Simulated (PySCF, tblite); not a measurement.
# C6H11BO3: geometry, infrared bands and NMR shifts

Aim: predict the infrared bands and NMR shifts of C6H11BO3 (`OB1O[C@@H]2CCCO[C@H]1C2`).

Computed with tblite 0.8.0 and PySCF 2.14.0, with density-fitted response routines of our own, on a single molecule in the gas phase. Atoms are numbered from 0 throughout.

## Step 1: The molecule as given

21 atoms, charge 0, multiplicity 1; geometry from: force field or distance geometry start.

Bonds of the start (Å): O0–B1 1.47, B1–O2 1.46, O2–C3 1.38, C3–C4 1.53, C4–C5 1.53, C5–C6 1.52, C6–O7 1.39, O7–C8 1.38, C8–C9 1.53, C8–B1 1.61, C9–C3 1.52, O0–H10 0.98, C3–H11 1.11, C4–H12 1.12, C4–H13 1.11, C5–H14 1.12, C5–H15 1.09, C6–H16 1.12, C6–H17 1.09, C8–H18 1.10, C9–H19 1.11, C9–H20 1.09.

## Step 2: Relaxing the molecule with GFN2-xTB

What the job is given:

```
{"job": {"kind": "relax", "xc": "GFN2-xTB", "basis": "xTB"}, "charge": 0, "multiplicity": 1}
O      2.874500     0.266800    -1.069700
B      1.459200     0.354900    -0.679100
O      0.426200    -0.459100    -1.311400
C     -0.146800    -1.253000    -0.345300
C     -1.490500    -0.705500     0.124600
C     -1.741300     0.635500    -0.560700
C     -0.665800     1.584900    -0.055900
O     -0.085200     1.055800     1.086100
C      1.042200     0.287700     0.872200
C      0.741800    -1.208900     0.887400
H      3.441600     0.459000    -0.296900
H     -0.282400    -2.278600    -0.734800
H     -1.505200    -0.502200     1.228400
H     -2.311000    -1.426800    -0.082900
H     -2.748600     0.988800    -0.225700
H     -1.678500     0.493800    -1.639500
H     -1.198900     2.522600     0.256700
H      0.017900     1.882800    -0.846000
H      1.865700     0.565300     1.546600
H      1.705900    -1.703300     0.641100
H      0.270200    -1.543800     1.809500
```

On the command line:

```bash
OMP_NUM_THREADS=1 python probes_run.py task.json out
```

This one command runs all jobs of the session in turn.

The program printed:

```text
step      E/eV     max force
  0    -868.12680    3.491
  1    -868.69505    2.200
  2    -868.93897    1.310
  3    -869.04026    1.015
  4    -869.16371    0.674
  5    -869.19451    0.579
  6    -869.23313    0.441
  7    -869.26990    0.557
  8    -869.30810    0.472
  9    -869.34051    0.496
 10    -869.38276    0.568
 11    -869.43829    0.786
 12    -869.49861    0.807
 13    -869.54844    0.517
 14    -869.58161    0.321
 15    -869.60439    0.388
 16    -869.63341    0.486
 17    -869.66931    0.602
 18    -869.70757    0.532
 19    -869.73523    0.637
 20    -869.75957    0.344
 21    -869.77697    0.303
 22    -869.79482    0.252
 23    -869.80921    0.259
 24    -869.82662    0.263
 25    -869.84117    0.239
 26    -869.85321    0.224
 27    -869.86129    0.179
 28    -869.86762    0.179
 29    -869.87239    0.147
 30    -869.87592    0.108
 31    -869.87832    0.094
 32    -869.88009    0.089
 33    -869.88170    0.076
 34    -869.88306    0.079
 35    -869.88411    0.072
 36    -869.88496    0.057
 37    -869.88573    0.054
 38    -869.88645    0.053
 39    -869.88711    0.059
 40    -869.88769    0.051
 41    -869.88825    0.051
 42    -869.88888    0.057
 43    -869.88963    0.064
 44    -869.89044    0.073
 45    -869.89113    0.058
 46    -869.89170    0.050
 47    -869.89231    0.060
 48    -869.89318    0.077
 49    -869.89442    0.111
 50    -869.89605    0.112
 51    -869.89792    0.120
 52    -869.89980    0.093
 53    -869.90142    0.099
 54    -869.90282    0.086
 55    -869.90433    0.099
 56    -869.90634    0.125
 57    -869.90895    0.112
 58    -869.91169    0.115
 59    -869.91385    0.096
 60    -869.91522    0.079
 61    -869.91613    0.066
 62    -869.91671    0.070
 63    -869.91735    0.065
 64    -869.91783    0.049
 65    -869.91852    0.048
 66    -869.91891    0.053
 67    -869.91946    0.043
 68    -869.91981    0.036
 69    -869.92020    0.043
 70    -869.92071    0.053
 71    -869.92151    0.070
 72    -869.92245    0.092
 73    -869.92338    0.084
 74    -869.92421    0.076
 75    -869.92512    0.080
 76    -869.92614    0.076
 77    -869.92713    0.069
 78    -869.92794    0.074
 79    -869.92876    0.085
 80    -869.92969    0.099
 81    -869.93075    0.102
 82    -869.93206    0.075
 83    -869.93335    0.095
 84    -869.93377    0.049
 85    -869.93443    0.064
 86    -869.93523    0.088
 87    -869.93584    0.062
 88    -869.93630    0.098
 89    -869.93700    0.088
 90    -869.93820    0.139
 91    -869.94031    0.181
 92    -869.94427    0.235
 93    -869.94682    0.355
 94    -869.93747    0.758
 95    -869.95891    0.254
 96    -869.96568    0.263
 97    -869.98625    0.378
 98    -870.00076    0.429
 99    -870.02577    0.514
100    -870.02611    0.901
101    -870.04938    0.378
102    -870.05747    0.486
103    -870.07103    0.203
104    -870.07648    0.399
105    -870.08458    0.185
106    -870.09397    0.188
107    -870.09924    0.209
108    -870.10687    0.198
109    -870.11409    0.155
110    -870.12065    0.141
111    -870.12542    0.118
112    -870.12856    0.112
113    -870.13057    0.118
114    -870.13212    0.097
115    -870.13391    0.067
116    -870.13488    0.057
117    -870.13564    0.043
118    -870.13593    0.029
119    -870.13614    0.021
120    -870.13626    0.020
121    -870.13635    0.016
122    -870.13639    0.013
123    -870.13642    0.013
124    -870.13644    0.011
125    -870.13645    0.009
```

Along the way: (not every step is listed)

```csv
step,energy from step 0 (eV),largest force (eV/Å)
0,0.0000,3.4910
1,-0.5683,2.2003
2,-0.8122,1.3102
3,-0.9135,1.0152
4,-1.0369,0.6745
5,-1.0677,0.5785
6,-1.1063,0.4411
7,-1.1431,0.5567
8,-1.1813,0.4721
19,-1.6084,0.6375
30,-1.7491,0.1084
41,-1.7614,0.0510
52,-1.7730,0.0926
63,-1.7906,0.0650
74,-1.7974,0.0757
85,-1.8076,0.0642
96,-1.8389,0.2630
107,-1.9724,0.2095
118,-2.0091,0.0295
120,-2.0095,0.0203
121,-2.0095,0.0158
122,-2.0096,0.0133
123,-2.0096,0.0127
124,-2.0096,0.0114
125,-2.0096,0.0090
```

Distances of close pairs at the start and the end, largest changes first:

```csv
bond,before (Å),after (Å),change (Å)
O0–B1,1.471,1.342,-0.129
B1–O2,1.459,1.357,-0.103
O7–C8,1.381,1.436,+0.055
O2–C3,1.375,1.422,+0.047
C4–H12,1.122,1.092,-0.030
B1–C8,1.608,1.636,+0.028
C5–H14,1.119,1.092,-0.027
C6–O7,1.386,1.409,+0.023
```

The end geometry stands in the next job.

## Step 3: Vibrational analysis with GFN2-xTB

What the job is given:

```
{"job": {"kind": "ir", "xc": "GFN2-xTB", "basis": "xTB"}, "charge": 0, "multiplicity": 1}
O      2.389831     0.172648    -1.814939
B      1.541627    -0.263804    -0.870985
O      0.711554    -1.310833    -1.105236
C     -0.193793    -1.477715    -0.021199
C     -1.497307    -0.729981    -0.332048
C     -1.288166     0.758829    -0.619464
C     -0.747496     1.563409     0.567030
O      0.649489     1.545977     0.748793
C      1.313831     0.276487     0.656067
C      0.517318    -0.911247     1.217741
H      2.939327     0.916006    -1.571287
H     -0.399885    -2.549284     0.074713
H     -2.181455    -0.856267     0.509647
H     -1.951150    -1.189217    -1.212309
H     -2.252395     1.186332    -0.902211
H     -0.610765     0.877541    -1.467573
H     -1.259066     1.239240     1.487327
H     -0.971100     2.624831     0.420170
H      2.233380     0.438149     1.229114
H      1.220944    -1.651948     1.599167
H     -0.173643    -0.642210     2.012085
```

The program printed:

```text
mode    cm-1     km/mol
  1     100.7      2.14
  2     171.0      6.45
  3     205.3      5.78
  4     284.7     12.17
  5     305.1      5.88
  6     330.5      1.66
  7     377.2      4.53
  8     413.5      3.17
  9     484.6     11.02
 10     513.9      1.00
 11     525.2     97.11
 12     557.4     43.91
 13     632.1     36.45
 14     736.9      8.42
 15     784.9      6.86
 16     805.0      7.83
 17     867.0      6.43
 18     874.1     16.60
 19     885.7     22.89
 20     922.8     67.53
 21     955.9     12.34
 22     993.6     29.63
 23    1003.7    118.63
 24    1048.4      8.86
 25    1058.8     58.76
 26    1071.0     25.28
 27    1103.5     46.08
 28    1139.1     75.59
 29    1146.0     43.90
 30    1164.7     45.54
 31    1176.2     15.70
 32    1199.1     72.66
 33    1224.9      3.73
 34    1250.1     13.23
 35    1275.1     49.23
 36    1287.3     31.08
 37    1299.8      5.25
 38    1309.5      8.58
 39    1334.8      2.55
 40    1342.5     75.36
 41    1351.4     68.80
 42    1357.3    327.85
 43    1458.9      1.81
 44    1468.9      2.06
 45    1475.3      4.37
 46    1493.4      1.20
 47    2840.7     63.65
 48    2920.8     44.73
 49    2924.4     58.15
 50    2950.6     29.38
 51    2973.2     21.69
 52    2978.1     42.64
 53    2989.5     52.29
 54    2992.4     43.27
 55    2995.8     38.59
 56    3031.0     31.69
 57    3641.8     31.91
```

The strongest bands and the atoms that carry them (share of the mass-weighted mode):

```csv
cm⁻¹,km/mol,atoms
525,97.1,H10 79 %
923,67.5,H10 48 %
1004,118.6,"O2 20 %, C3 15 %, H12 14 %"
1139,75.6,"H18 13 %, B1 11 %, C5 10 %, C4 10 %"
1199,72.7,"B1 24 %, C8 12 %, O2 11 %"
1342,75.4,"C4 17 %, H12 16 %, C5 10 %, H15 10 %"
1351,68.8,"H16 20 %, B1 13 %, H17 11 %"
1357,327.9,B1 48 %
```

## Step 4: Nuclear shieldings: PBE0/pcSseg-1

Settings changed since step 3:

```diff
@@ -1,2 +1,2 @@
-{"job": {"kind": "ir", "xc": "GFN2-xTB", "basis": "xTB"}, "charge": 0, "multiplicity": 1}
+{"job": {"kind": "nmr", "xc": "PBE0", "basis": "pcSseg-1"}, "charge": 0, "multiplicity": 1}
 O      2.389831     0.172648    -1.814939
```

With the program's defaults for keys left out, this is: GIAO PBE0/pcSseg-1 NMR shielding, non-relativistic, gas phase.

The program printed:

```text
coarse grid: 17680 points
cycle   1  E = -485.0039617829  dE =  1.653e+00  |g| = 9.594e-01  |ddm| = 4.075e+00
cycle   2  E = -484.8340695892  dE =  1.699e-01  |g| = 1.383e+00  |ddm| = 1.825e+00
cycle   3  E = -485.1712349929  dE = -3.372e-01  |g| = 1.139e-01  |ddm| = 1.187e+00
cycle   4  E = -485.1734567180  dE = -2.222e-03  |g| = 5.190e-02  |ddm| = 1.175e-01
cycle   5  E = -485.1740365811  dE = -5.799e-04  |g| = 1.069e-02  |ddm| = 4.786e-02
cycle   6  E = -485.1740539412  dE = -1.736e-05  |g| = 4.339e-03  |ddm| = 9.994e-03
cycle   7  E = -485.1740571632  dE = -3.222e-06  |g| = 8.560e-04  |ddm| = 3.334e-03
final grid: 171176 points
cycle   8  E = -485.2675716079  dE = -9.432e-05  |g| = 1.505e-02  |ddm| = 4.724e-02
cycle   9  E = -485.2675173823  dE =  5.423e-05  |g| = 2.294e-02  |ddm| = 2.593e-02
cycle  10  E = -485.2676156097  dE = -9.823e-05  |g| = 1.274e-03  |ddm| = 1.625e-02
cycle  11  E = -485.2676159308  dE = -3.211e-07  |g| = 4.401e-04  |ddm| = 1.580e-03
cycle  12  E = -485.2676159696  dE = -3.874e-08  |g| = 1.147e-04  |ddm| = 4.934e-04
cycle  13  E = -485.2676159718  dE = -2.232e-09  |g| = 4.608e-05  |ddm| = 1.217e-04
cycle  14  E = -485.2676159721  dE = -3.579e-10  |g| = 8.446e-06  |ddm| = 3.184e-05
converged SCF energy = -485.2676159721

GIAO shielding tensors (ppm)
atom      isotropic    diamagn.    paramagn.     s11        s22        s33       span
  0 O      223.331     383.698    -160.367    111.042    258.154    300.798    189.756
  1 B       68.602     195.834    -127.231     54.835     69.846     81.126     26.291
  2 O      161.362     394.746    -233.385     -4.075    219.425    268.735    272.810
  3 C      106.067     247.173    -141.106     74.748     95.221    148.231     73.483
  4 C      146.703     247.659    -100.956    139.744    144.874    155.492     15.748
  5 C      159.863     250.567     -90.705    147.785    153.154    178.650     30.864
  6 C      116.095     243.294    -127.199     83.773    112.315    152.196     68.422
  7 O      297.737     395.531     -97.794    237.816    278.315    377.079    139.263
  8 C      118.203     249.621    -131.418     88.656    110.568    155.385     66.728
  9 C      150.452     251.825    -101.372    132.483    151.932    166.941     34.459
 10 H       27.341      30.825      -3.484     21.138     24.445     36.442     15.304
 11 H       27.011      30.870      -3.860     24.151     24.891     31.990      7.839
 12 H       30.488      31.089      -0.601     26.677     27.827     36.959     10.281
 13 H       29.601      30.001      -0.400     24.848     27.733     36.222     11.375
 14 H       30.235      29.856       0.379     24.336     28.577     37.794     13.459
 15 H       29.806      31.339      -1.533     26.056     29.590     33.774      7.718
 16 H       27.906      30.409      -2.503     23.815     26.894     33.009      9.194
 17 H       27.589      28.854      -1.265     21.823     27.427     33.517     11.694
 18 H       28.105      31.370      -3.265     23.529     27.555     33.229      9.700
 19 H       29.916      31.109      -1.192     24.583     27.882     37.284     12.701
 20 H       29.495      31.905      -2.410     25.803     28.308     34.375      8.573
```

It took 2.6 min on 1 thread of Intel Xeon at 2.50GHz, shared host; peak memory 1.1 GiB.

The references, computed at this level on geometries of the same kind, shield at (ppm): 1H TMS 31.72, 13C TMS 186.9, 17O H2O 336.1, 11B BF3·OEt2 100.1. Their shielding less the atom's gives the shift. The references are single molecules in the gas phase, so shifts against H2O, NH3, PH3, H3PO4 or CFCl3 are not on the usual liquid scales and can be off by tens of ppm.

```csv
atoms,environment,σ (ppm),δ (ppm),δ scaled to CDCl3
C3,sp3 CH bonded to O,106.1,80.9,77.0
C6,sp3 CH2 bonded to O,116.1,70.8,67.2
C8,sp3 CH bonded to B and O,118.2,68.7,65.2
C4,sp3 CH2 in a ring,146.7,40.2,37.3
C9,sp3 CH2 in a ring,150.5,36.5,33.7
C5,sp3 CH2 in a ring,159.9,27.1,24.5
H11,hydrogen on an sp3 CH bonded to O,27.01,4.71,4.54
H10,hydrogen on an oxygen bonded to B,27.34,4.38,–
H17,hydrogen on an sp3 CH2 bonded to O,27.59,4.13,4.00
H16,hydrogen on an sp3 CH2 bonded to O,27.91,3.81,3.70
H18,hydrogen on an sp3 CH bonded to B and O,28.10,3.61,3.51
H20,hydrogen on an sp3 CH2 in a ring,29.50,2.22,2.20
H13,hydrogen on an sp3 CH2 in a ring,29.60,2.12,2.10
H15,hydrogen on an sp3 CH2 in a ring,29.81,1.91,1.91
H19,hydrogen on an sp3 CH2 in a ring,29.92,1.80,1.80
H14,hydrogen on an sp3 CH2 in a ring,30.24,1.48,1.50
H12,hydrogen on an sp3 CH2 in a ring,30.49,1.23,1.26
O2,"oxygen bonded to C, B, in a 5-membered ring",161.4,174.7,–
O0,"oxygen bonded to B, H",223.3,112.7,–
O7,ether oxygen,297.7,38.3,–
B1,"boron bonded to C, 2 O, in a 5-membered ring",68.6,31.5,–
```

The scaled column applies a straight-line fit of computed shieldings to shifts measured in CDCl3 (root-mean-square error 0.16 ppm for H, 1.9 ppm for C).

The run also stored atomic charges by several schemes (e):

```csv
atoms,Mulliken,IAO,Hirshfeld,ESP fit
O0,-0.39,-0.52,-0.25,-0.60
B1,0.62,0.47,0.23,0.47
O2,-0.46,-0.41,-0.18,-0.39
C3,0.01,0.09,0.05,0.23
C4,-0.15,-0.27,-0.08,-0.26
C5,-0.32,-0.28,-0.08,-0.04
C6,0.09,-0.05,0.00,0.05
O7,-0.53,-0.41,-0.16,-0.46
C8,-0.14,-0.10,-0.04,0.19
C9,-0.20,-0.30,-0.09,-0.34
```

Mayer bond orders: O0–B1 1.27, B1–O2 1.17, O2–C3 0.85, C3–C4 1.01, C4–C5 1.03, C5–C6 1.03, C6–O7 0.94, O7–C8 0.88, C8–C9 1.00, C8–B1 0.86, C9–C3 1.01.

Ring of atoms B1, O2, C3, C8, C9: NICS(0) -4.0, NICS(1) -3.6, NICS(1)zz -7.3 ppm (means of both faces).

Ring of atoms C3, C4, C5, C6, O7, C8, C9: NICS(0) -3.4, NICS(1) -3.1, NICS(1)zz 0.5 ppm (means of both faces).

The fields below are evaluated on a grid from the run's orbitals.

Frontier orbitals at PBE0/pcSseg-1, with the share of their density that lies nearest to each atom:

```csv
orbital,energy (eV),lies on
HOMO,-6.73,O7 49 %; C8 11 %; B1 9 %
LUMO,0.83,"B1 32 %; O0, O2, O7 about 8 % each; C8 8 %"
```

ELF in a plane through or near 5 of the atoms.

Values, 10 rows by 14 columns:
```
0.00 0.00 0.00 0.00 0.00 0.00 0.00 0.00 0.00 0.00 0.00 0.00 0.00 0.00
0.00 0.00 0.00 0.00 0.00 0.00 0.00 0.00 0.00 0.00 0.00 0.00 0.00 0.00
0.00 0.00 0.00 0.00 0.01 0.07 0.01 0.11 0.02 0.00 0.00 0.00 0.00 0.00
0.00 0.00 0.00 0.00 0.29 0.92 0.53 0.28 0.02 0.23 0.58 0.00 0.00 0.00
0.00 0.00 0.00 0.01 0.05 0.47 0.39 0.52 0.03 0.76 0.94 0.04 0.00 0.00
0.00 0.00 0.00 0.17 0.78 0.46 0.53 0.04 0.19 0.08 0.01 0.00 0.00 0.00
0.00 0.00 0.00 0.03 0.10 0.31 0.43 0.87 0.40 0.46 0.02 0.00 0.00 0.00
0.00 0.00 0.00 0.00 0.00 0.52 0.79 0.13 1.00 0.96 0.03 0.00 0.00 0.00
0.00 0.00 0.00 0.00 0.00 0.00 0.00 0.03 0.89 0.64 0.00 0.00 0.00 0.00
0.00 0.00 0.00 0.00 0.00 0.00 0.00 0.00 0.00 0.00 0.00 0.00 0.00 0.00
```
The map spans 11.2 Å across and 10.3 Å up, centred on the molecule. Atoms in the plane (x, y in Å): C6 (0.9, -1.4), O7 (-0.5, -1.5), C8 (-1.2, -0.3), C9 (-0.5, 1.1), H17 (1.2, -2.5).

log10 of the density (e/Å³) in the same plane.

Ten even steps from '0' (-4.0) to '9' (1.6):
```
0000000000000000000000000000
0000000000000000000000000000
0000000000000111000000000000
0000000001122222210000000000
0000000122333443321110000000
0000001234555554333321100000
0000001235666655444432100000
0000012345667765555543210000
0000012345677765555543210000
0000123456777655444443200000
0000124567997655555432100000
0000123566777766766532100000
0000013345678878976532100000
0000001234567767776432100000
0000000123556656776431000000
0000000002334445665421000000
0000000000011233443210000000
0000000000000011221100000000
0000000000000000000000000000
0000000000000000000000000000
```
The map spans 11.2 Å across and 10.3 Å up, centred on the molecule. Atoms in the plane (x, y in Å): C6 (0.9, -1.4), O7 (-0.5, -1.5), C8 (-1.2, -0.3), C9 (-0.5, 1.1), H17 (1.2, -2.5).

On the surface of density 0.002 e/bohr³ the electrostatic potential runs from -1.59 V near O2 to 2.24 V near H10.

## Step 5: Outcome

```
                                   quantity                                                                 value
  strongest single infrared mode (GFN2-xTB)                                                 1357 cm⁻¹, 328 km/mol
               zero-point energy (GFN2-xTB)                                                        108.7 kcal/mol
     13C shifts against TMS (PBE0/pcSseg-1)                                80.9, 70.8, 68.7, 40.2, 36.5, 27.1 ppm
      1H shifts against TMS (PBE0/pcSseg-1)  4.71, 4.38, 4.13, 3.81, 3.61, 2.22, 2.12, 1.91, 1.80, 1.48, 1.23 ppm
     17O shifts against H2O (PBE0/pcSseg-1)                                                174.7, 112.7, 38.3 ppm
11B shifts against BF3·OEt2 (PBE0/pcSseg-1)                                                              31.5 ppm
      surface potential, least and greatest                                                    -1.59 V and 2.24 V
```

What this shows: The optimisation took 125 steps and gained 2.010 eV; among the close pairs (by a distance rule), O0–B1 changed most, from 1.471 to 1.342 Å. All 57 modes are real, so the xTB geometry is a minimum. The strongest single mode, at 1357 cm⁻¹, is spread over many atoms; the largest shares are those of B1. GFN2-xTB is a fitted tight-binding method: band positions and strengths are rough. Its intensities can rank the bands wrongly. H11 (hydrogen on an sp3 CH bonded to O) lies farthest downfield among hydrogen, at 4.71 ppm; its carbon carries O, which withdraws density. At PBE0/pcSseg-1: The largest span, 273 ppm, is at O2, where the paramagnetic term is -233 ppm.
